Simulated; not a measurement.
# Co2CuS4 (Fd-3m): which magnetic order lies lowest

Program: an electronic-structure code. Level of theory: DFT PBE, scalar-relativistic, plane waves, PAW. These are calculated values, not measurements.

### 1 The system as given

Symmetry: Fd-3m, No. 227, cubic system. The conventional cell has a = 9.477 Å, b = 9.477 Å, c = 9.477 Å, α = 90.00°, β = 90.00°, γ = 90.00°. Co (site symmetry -3m) is surrounded by 6 S at 2.25 Å. Cu (site symmetry -43m) is surrounded by 4 S at 2.26 Å. S (site symmetry 3m) has 3 Co at 2.25 Å and 1 Cu at 2.26 Å as nearest neighbours.

As a file:

```cif
data_structure
_symmetry_space_group_name_H-M 'Fd-3m:1'
_symmetry_Int_Tables_number 227
_cell_length_a 9.4769
_cell_length_b 9.4769
_cell_length_c 9.4769
_cell_angle_alpha 90.000
_cell_angle_beta 90.000
_cell_angle_gamma 90.000
_cell_volume 851.13
loop_
_atom_site_label
_atom_site_type_symbol
_atom_site_symmetry_multiplicity
_atom_site_Wyckoff_symbol
_atom_site_fract_x
_atom_site_fract_y
_atom_site_fract_z
_atom_site_occupancy
Co1 Co 16 d 0.12500 0.62500 0.12500 1
Cu1 Cu 8 a 0.25000 0.25000 0.25000 1
S1 S 32 e 0.38787 0.38787 0.38787 1
```

An earlier run at PBE left this cell at 15.199 Å³/atom and 0.03 GPa (6×6×6 mesh).

### 2 Ferrimagnetic, in the primitive chemical cell

The input, input.yaml:

```yaml
crystal:
  lattice:
    - [0.0, 4.7384317218, 4.7384317218]
    - [4.7384317218, 0.0, 4.7384317218]
    - [4.7384317218, 4.7384317218, 0.0]
  atoms:
    - { symbol: Co, position: [0.125, 0.125, 0.125], spin: 4.0 }
    - { symbol: Co, position: [0.625, 0.125, 0.125], spin: 4.0 }
    - { symbol: Co, position: [0.125, 0.125, 0.625], spin: 4.0 }
    - { symbol: Co, position: [0.125, 0.625, 0.125], spin: 4.0 }
    - { symbol: Cu, position: [0.75, 0.75, 0.75], spin: -1.0 }
    - { symbol: Cu, position: [0.5, 0.5, 0.5], spin: -1.0 }
    - { symbol: S, position: [0.8878720147, 0.8878720147, 0.8878720147] }
    - { symbol: S, position: [0.9136160441, 0.3621279853, 0.3621279853] }
    - { symbol: S, position: [0.8878720147, 0.8878720147, 0.3363839559] }
    - { symbol: S, position: [0.3621279853, 0.9136160441, 0.3621279853] }
    - { symbol: S, position: [0.3363839559, 0.8878720147, 0.8878720147] }
    - { symbol: S, position: [0.3621279853, 0.3621279853, 0.3621279853] }
    - { symbol: S, position: [0.8878720147, 0.3363839559, 0.8878720147] }
    - { symbol: S, position: [0.3621279853, 0.3621279853, 0.9136160441] }
basis:
  ecutwfc: 420
  ecutrho_ratio: 4
kpoints:
  mp_grid: { grid: [6, 6, 6] }
hamiltonian:
  xc: pbe
scf:
  occupations: { method: gaussian, width: 0.05 }
  lower_state_search: "off"
output:
  forces: true
  stress: true
  eigenvalues: true
  populations: true
magnetization:
  spin_polarized: true
```

Launch:

```
> dft run input.yaml --threads 4 --pin off --max-ram 10240MiB --backend cpu --events-out ev --progress --plain --runs-dir out
```

What time and memory should one allow on 4 threads of INTEL XEON PLATINUM 8581C at 2.30GHz (Emerald Rapids), shared host?

About 16 s, with a peak of 1.2 GiB.
